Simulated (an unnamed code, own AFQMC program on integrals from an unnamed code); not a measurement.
# Br2+ (doublet): quantum Monte Carlo beside coupled cluster, cc-pVDZ, part 3 of 3

unnamed code, Gaussian basis, and an in-house AFQMC program on its integrals; all values are calculated; cc-pVDZ, frozen cores.

**19. Phaseless AFQMC, CISD trial on UHF**

It reads the integrals that the CCSD(T) run on this determinant wrote.

Started as:

```
afqmc ham --method phaseless --trial cisd --walkers 60 --populations 1 --least-time 40 --time-step 0.005 --steps-per-block 50 --equilibration-blocks 28 --max-blocks 300 --target-error 0.00043 --factor-cut 1e-05 --start spin_pure --seed 7738 --release-times 0.24,0.51,0.99,1.62,2.4 --release-step 0.03 --release-every 4 --taylor-order 6
```

Output:

```text
orbitals 26  electrons 7 6  factors 187 of 630
reference energy -5144.37750060 Eh
CCSD correlation -0.24558342 Eh in 9 cycles, weight of the determinant in the CISD state 0.8805
energy of the start -5144.622542 Eh
 block  time / (1/Eh)  mean weight  energy / Eh
     1     0.250  0.9990  -5144.618614
     2     0.500  1.0003  -5144.619999
     3     0.750  1.0010  -5144.623572
     4     1.000  0.9995  -5144.627074
     5     1.250  1.0004  -5144.625662
     6     1.500  0.9987  -5144.625222
     7     1.750  0.9996  -5144.625318
     8     2.000  0.9957  -5144.624371
     9     2.250  0.9990  -5144.626912
    10     2.500  1.0002  -5144.628830
    13     3.250  0.9996  -5144.630717
    19     4.750  1.0008  -5144.637296
    25     6.250  0.9996  -5144.630309
    31     7.750  0.9984  -5144.637903
    37     9.250  0.9981  -5144.630914
    43    10.750  0.9972  -5144.632180
    49    12.250  0.9991  -5144.640529
    55    13.750  0.9999  -5144.629845
    61    15.250  0.9995  -5144.628903
    67    16.750  0.9994  -5144.625682
    73    18.250  1.0011  -5144.626409
    79    19.750  1.0018  -5144.634270
    85    21.250  1.0018  -5144.624503
    91    22.750  1.0015  -5144.629231
    97    24.250  0.9994  -5144.641456
   103    25.750  1.0005  -5144.629956
   109    27.250  0.9997  -5144.634021
   115    28.750  1.0007  -5144.625085
   121    30.250  1.0023  -5144.632206
   127    31.750  0.9997  -5144.625969
   133    33.250  0.9985  -5144.640093
   139    34.750  1.0008  -5144.629223
   145    36.250  0.9995  -5144.632697
   151    37.750  1.0004  -5144.628242
   157    39.250  1.0010  -5144.641064
   163    40.750  0.9980  -5144.630522
   169    42.250  1.0011  -5144.625572
   175    43.750  0.9983  -5144.630247
   181    45.250  1.0006  -5144.629070
   187    46.750  0.9968  -5144.627975
   193    48.250  0.9997  -5144.625801
   199    49.750  1.0018  -5144.627547
   205    51.250  1.0002  -5144.629231
   211    52.750  0.9998  -5144.632994
   217    54.250  1.0015  -5144.629620
   223    55.750  1.0017  -5144.629871
   229    57.250  0.9974  -5144.632839
   235    58.750  1.0001  -5144.633045
   241    60.250  1.0008  -5144.635963
   247    61.750  0.9981  -5144.625637
   253    63.250  0.9989  -5144.626498
   259    64.750  0.9985  -5144.623481
   265    66.250  1.0012  -5144.628949
   271    67.750  1.0003  -5144.631075
   277    69.250  1.0009  -5144.629238
blocks merged  error / Eh  count
     1  0.000264  250
     2  0.000322  125
     4  0.000383  62
     8  0.000429  31
    16  0.000537  15
released: time / (1/Eh)  energy / Eh  error  mean overlap
  0.24  -5144.631022  0.000466  0.9855
  0.51  -5144.631647  0.000458  0.9860
  0.99  -5144.631635  0.000466  0.9813
  1.62  -5144.631769  0.000510  0.9704
  2.40  -5144.631465  0.000624  0.9801
energy -5144.630370 +/- 0.000429 Eh
```

Energy -139992.5241 ± 0.0117 eV. Caveats: constraint bias not in the error. The error still grows with block length (0.0104 to 0.0146 eV), so the bar may be too small.

**20. Phaseless AFQMC, single-determinant trial on UHF**

It reads the integrals that the CCSD(T) run on this determinant wrote.

Started as:

```
afqmc ham --method phaseless --trial hf --walkers 120 --populations 1 --least-time 40 --time-step 0.005 --steps-per-block 20 --equilibration-blocks 112 --max-blocks 600 --target-error 0.00129 --factor-cut 1e-05 --start spin_pure --seed 8244 --taylor-order 6
```

Output:

```text
orbitals 26  electrons 7 6  factors 187 of 630
reference energy -5144.37750060 Eh
CCSD correlation -0.24558342 Eh in 9 cycles, weight of the determinant in the CISD state 0.8805
energy of the start -5144.377740 Eh
 block  time / (1/Eh)  mean weight  energy / Eh
     1     0.100  1.0015  -5144.428911
     2     0.200  1.0024  -5144.469993
     3     0.300  1.0029  -5144.501410
     4     0.400  1.0021  -5144.515164
     5     0.500  1.0005  -5144.540014
     6     0.600  0.9997  -5144.534825
     7     0.700  0.9993  -5144.558257
     8     0.800  1.0008  -5144.564373
     9     0.900  1.0000  -5144.571036
    10     1.000  1.0004  -5144.576365
    18     1.800  1.0002  -5144.600797
    35     3.500  1.0001  -5144.625396
    52     5.200  0.9993  -5144.582528
    69     6.900  1.0004  -5144.624743
    86     8.600  1.0019  -5144.618588
   103    10.300  0.9998  -5144.626175
   120    12.000  1.0008  -5144.602641
   137    13.700  0.9983  -5144.647217
   154    15.400  0.9987  -5144.634656
   171    17.100  1.0011  -5144.631766
   188    18.800  0.9980  -5144.604442
   205    20.500  0.9994  -5144.629461
   222    22.200  1.0007  -5144.663056
   239    23.900  0.9978  -5144.644514
   256    25.600  0.9992  -5144.614622
   273    27.300  0.9997  -5144.625150
   290    29.000  1.0016  -5144.642050
   307    30.700  1.0019  -5144.622843
   324    32.400  0.9998  -5144.602975
   341    34.100  1.0000  -5144.643362
   358    35.800  0.9991  -5144.662244
   375    37.500  0.9997  -5144.588241
   392    39.200  0.9986  -5144.642177
   409    40.900  1.0013  -5144.629494
   426    42.600  1.0016  -5144.649155
   443    44.300  1.0011  -5144.614007
   460    46.000  1.0005  -5144.627153
   477    47.700  0.9987  -5144.618139
   494    49.400  0.9995  -5144.631188
   511    51.100  0.9998  -5144.622065
   528    52.800  1.0013  -5144.641500
   545    54.500  1.0003  -5144.623815
   562    56.200  0.9981  -5144.638376
   579    57.900  1.0003  -5144.615331
   596    59.600  0.9989  -5144.610210
   613    61.300  1.0014  -5144.604369
   630    63.000  1.0006  -5144.610237
   647    64.700  1.0007  -5144.624639
   664    66.400  0.9997  -5144.613445
   681    68.100  0.9986  -5144.624964
   698    69.800  0.9997  -5144.658589
blocks merged  error / Eh  count
     1  0.000705  600
     2  0.000932  300
     4  0.001222  150
     8  0.001515  75
    16  0.001728  37
    32  0.001823  18
    64  0.002000  9
energy -5144.626100 +/- 0.001823 Eh
```

Hardware: 1 thread of Arm Neoverse V1, shared host.

Energy -139992.4079 ± 0.0496 eV. Caveats: constraint bias not in the error.

**21. Free-projection AFQMC, CISD trial on UHF**

It reads the integrals that the CCSD(T) run on this determinant wrote.

Started as:

```
afqmc ham --method free --trial cisd --walkers 60 --time-step 0.03 --max-blocks 80 --target-error 0.00043 --factor-cut 1e-05 --seed 1549 --times 0,0.21,0.42,0.81,1.2,1.8,2.4,3 --taylor-order 8
```

Output:

```text
orbitals 26  electrons 7 6  factors 187 of 630
reference energy -5144.37750060 Eh
CCSD correlation -0.24558342 Eh in 9 cycles, weight of the determinant in the CISD state 0.8805
repeat  energy at the last time / Eh  error
    10  -5144.631777  0.001153
    20  -5144.632584  0.000934
    30  -5144.632390  0.000722
    40  -5144.632867  0.000627
    50  -5144.632877  0.000513
    60  -5144.632423  0.000457
    70  -5144.632426  0.000419
time / (1/Eh)  energy / Eh  error  mean overlap
  0.00  -5144.622942  0.000201  1.1357
  0.21  -5144.626847  0.000228  1.1415
  0.42  -5144.628912  0.000246  1.1383
  0.81  -5144.630442  0.000261  1.1503
  1.20  -5144.631515  0.000322  1.1520
  1.80  -5144.631953  0.000386  1.1523
  2.40  -5144.631952  0.000456  1.1642
  3.00  -5144.632303  0.000428  1.1690
energy -5144.632303 +/- 0.000428 Eh
```

Hardware: 1 thread of Arm Neoverse V1, shared host.

Energy -139992.5767 ± 0.0116 eV. Caveats: remainder of the start not in the error.

**22. Phaseless AFQMC, first-order trial on UHF (settings varied)**

It reads the integrals that the CCSD(T) run on this determinant wrote.

Started as:

```
afqmc ham --method phaseless --trial mp1 --walkers 20 --populations 1 --least-time 40 --time-step 0.005 --steps-per-block 25 --equilibration-blocks 24 --max-blocks 480 --target-error 0.00086 --factor-cut 1e-05 --start spin_pure --seed 4031 --taylor-order 6
```

Output:

```text
orbitals 26  electrons 7 6  factors 187 of 630
reference energy -5144.37750060 Eh
CCSD correlation -0.24558342 Eh in 9 cycles, weight of the determinant in the CISD state 0.8805
energy of the start -5144.604541 Eh
 block  time / (1/Eh)  mean weight  energy / Eh
     1     0.125  1.0004  -5144.604914
     2     0.250  1.0009  -5144.608391
     3     0.375  1.0019  -5144.611956
     4     0.500  0.9965  -5144.614286
     5     0.625  0.9966  -5144.614745
     6     0.750  1.0028  -5144.615144
     7     0.875  1.0030  -5144.615764
     8     1.000  1.0000  -5144.615384
     9     1.125  1.0010  -5144.627028
    10     1.250  0.9999  -5144.638592
    13     1.625  0.9974  -5144.629327
    25     3.125  0.9990  -5144.622380
    37     4.625  0.9992  -5144.634432
    49     6.125  0.9998  -5144.628433
    61     7.625  1.0000  -5144.636747
    73     9.125  0.9992  -5144.626228
    85    10.625  0.9959  -5144.635757
    97    12.125  0.9953  -5144.631452
   109    13.625  1.0012  -5144.625569
   121    15.125  1.0054  -5144.625020
   133    16.625  0.9976  -5144.640690
   145    18.125  0.9983  -5144.625107
   157    19.625  0.9963  -5144.633691
   169    21.125  1.0012  -5144.624332
   181    22.625  1.0013  -5144.624244
   193    24.125  0.9995  -5144.645721
   205    25.625  0.9990  -5144.635377
   217    27.125  1.0001  -5144.626469
   229    28.625  0.9990  -5144.633167
   241    30.125  0.9992  -5144.631128
   253    31.625  1.0010  -5144.625220
   265    33.125  1.0016  -5144.629824
   277    34.625  1.0005  -5144.629812
   289    36.125  1.0023  -5144.632956
   301    37.625  1.0004  -5144.632431
   313    39.125  0.9997  -5144.621792
   325    40.625  1.0035  -5144.632611
   337    42.125  1.0028  -5144.631213
   349    43.625  0.9941  -5144.702830
   361    45.125  1.0030  -5144.630654
   373    46.625  0.9973  -5144.625410
   385    48.125  0.9956  -5144.643451
   397    49.625  0.9992  -5144.631738
   409    51.125  0.9989  -5144.615703
   421    52.625  1.0009  -5144.629451
   433    54.125  1.0003  -5144.629349
   445    55.625  0.9992  -5144.623723
   457    57.125  1.0004  -5144.637285
   469    58.625  1.0015  -5144.640680
   481    60.125  0.9959  -5144.624872
blocks merged  error / Eh  count
     1  0.000433  460
     2  0.000552  230
     4  0.000616  115
     8  0.000785  57
    16  0.000823  28
    32  0.000960  14
energy -5144.630869 +/- 0.000823 Eh
```

Hardware: 1 thread of Arm Neoverse V1, shared host.

Energy -139992.5377 ± 0.0224 eV. Caveats: constraint bias not in the error.

**23. All levels side by side**

On the ROHF determinant, counted from CCSDT(Q) (a yardstick, not exact):

```
                                                             level   energy (eV)  from CCSDT(Q) (meV)  statistical error (meV)
                                                                HF  -139985.4986              +7072.7                                  
                                                               MP2  -139991.8372               +734.1                                  
                                                              CCSD  -139992.3175               +253.8                                  
                                                           CCSD(T)  -139992.5299                +41.4                                  
                                                          CCSDT(Q)  -139992.5713                  0.0                                  
               Phaseless AFQMC, CISD trial, step 0.005, 60 walkers  -139992.5195                +51.8                     10.8
Phaseless AFQMC, single-determinant trial, step 0.005, 120 walkers  -139992.3915               +179.8                     47.1
          Free-projection AFQMC, CISD trial, step 0.03, 60 walkers  -139992.5712                 +0.1                     11.2
        Phaseless AFQMC, first-order trial, step 0.005, 20 walkers  -139992.4975                +73.8                     22.2
```

On the UHF determinant, counted from CCSDT(Q) (a yardstick, not exact):

```
                                                             level   energy (eV)  from CCSDT(Q) (meV)  statistical error (meV)
                                                                HF  -139985.6432              +6929.5                                  
                                                               MP2  -139991.7609               +811.8                                  
                                                              CCSD  -139992.3258               +246.9                                  
                                                           CCSD(T)  -139992.5312                +41.5                                  
                                                          CCSDT(Q)  -139992.5727                  0.0                                  
               Phaseless AFQMC, CISD trial, step 0.005, 60 walkers  -139992.5241                +48.6                     11.7
Phaseless AFQMC, single-determinant trial, step 0.005, 120 walkers  -139992.4079               +164.8                     49.6
          Free-projection AFQMC, CISD trial, step 0.03, 60 walkers  -139992.5767                 -4.0                     11.6
        Phaseless AFQMC, first-order trial, step 0.005, 20 walkers  -139992.5377                +35.1                     22.4
```

The functionals' totals stand on their own zeros and serve differences with other points: PBE -140059.540 eV; r2SCAN -140079.382 eV; PBE0 -140064.025 eV; B3LYP -140081.797 eV; wB97M-V -140072.320 eV; B2PLYP -140056.749 eV.

**24. Results**

What follows sums up all 3 parts.

```
                                                       quantity              value
                                  CCSD(T) on ROHF from CCSDT(Q)          +41.4 meV
              Phaseless AFQMC, CISD trial on ROHF from CCSDT(Q)   +51.8 ± 10.8 meV
Phaseless AFQMC, single-determinant trial on ROHF from CCSDT(Q)  +179.8 ± 47.1 meV
        Free-projection AFQMC, CISD trial on ROHF from CCSDT(Q)    +0.1 ± 11.2 meV
                                   CCSD(T) on UHF from CCSDT(Q)          +41.5 meV
               Phaseless AFQMC, CISD trial on UHF from CCSDT(Q)   +48.6 ± 11.7 meV
 Phaseless AFQMC, single-determinant trial on UHF from CCSDT(Q)  +164.8 ± 49.6 meV
         Free-projection AFQMC, CISD trial on UHF from CCSDT(Q)    -4.0 ± 11.6 meV
```

**Reading.** On ROHF the phaseless walk with the CISD trial lies +51.8 meV from CCSDT(Q), 5 times its error bar. Free projection has no constraint; at the last time it gives +0.1 ± 11.2 meV. On UHF the phaseless walk with the CISD trial lies +48.6 meV from CCSDT(Q), 4 times its error bar. Free projection has no constraint; at the last time it gives -4.0 ± 11.6 meV, and from a start that isn't spin pure other spins can mix in. Error bars are statistical and leave out the constraint, the time step and what remains of the start.
